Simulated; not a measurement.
# SbAs: the cost of one run

Method: DFT PBE+D3(BJ), scalar-relativistic, plane waves, PAW.

3 further runs of the same task are left out: 1 that didn't finish, 2 set aside as unsound or not needed.

### Step 1. The structure to begin with

The structure is trigonal, space group R3m (No. 160). Conventional cell: a = 4.065 Å, b = 4.065 Å, c = 11.150 Å, α = 90.00°, β = 90.00°, γ = 120.00°. Sb (site symmetry 3m) is surrounded by 3 As at 2.73 Å. As (site symmetry 3m) has 3 Sb at 2.73 Å as nearest neighbours.

Coordinates:

```xyz
2
Lattice="2.0327 1.1736 3.7166 -2.0327 1.1736 3.7166 0.0000 -2.3472 3.7166" Properties=species:S:1:pos:R:3 pbc="T T T"
Sb    0.0000    0.0000    2.5544
As    0.0000    0.0000    8.5954
```

Source of the structure: the Materials Project (structure only).

### Step 8. Setting up the map

Atoms count from 1 in the order of the input.

The upper layer of a bilayer is slid over the lower one; relaxed at each slide: nothing; the origin of the map has Sb3 above As2; the distance between the facing planes is held at 3.83 Å.

The axes are (1) slide of the upper layer along the first cell vector, from Sb3 above As2: 6 values from 0.000 to 0.833, periodic; (2) slide of the upper layer along the second cell vector, from Sb3 above As2: 6 values from 0.000 to 0.833, periodic.

Nothing else is relaxed. Points are written as (first, second).

The two vectors of the plane (Å): (3.824, 0.000, 0.000); (-1.912, 3.311, 0.000).

(The set-up runs are not shown.)

### Step 9. Grid point (0/6, 0/6) of the map's two axes

The input, input.yaml:

```yaml
crystal:
  lattice:
    - [3.8235948073, 0.0, 0.0]
    - [-1.9117974036, 3.3113302369, 0.0]
    - [0.0, 0.0, 20.5390142785]
  atoms:
    - { symbol: Sb, position: [0.3333333333, 0.6666666667, 0.2190952272] }
    - { symbol: As, position: [0.6666666667, 0.3333333333, 0.2930767299] }
    - { symbol: Sb, position: [0.6666666667, 0.3333333333, 0.4795511121] }
    - { symbol: As, position: [1.0, 0.0, 0.5535326148] }
basis:
  ecutwfc: 420
kpoints:
  mp_grid: { grid: [9, 9, 1] }
hamiltonian:
  xc: pbe
  dispersion: d3bj
scf:
  occupations: { method: gaussian, width: 0.05 }
output:
  forces: true
  eigenvalues: true
efield:
  axis: 3
  dipole_correction: true
  ramp_width: 0.04
```

On the command line:

```console
dft run input.yaml --threads 1 --pin off --max-ram 3072MiB --backend cpu --events-out ev --progress --plain --runs-dir out
```

**Question.** How long does this run take on 1 thread of Arm Neoverse V2, shared host, and how much memory does it need?

About 11 s, with a peak of 0.44 GiB.
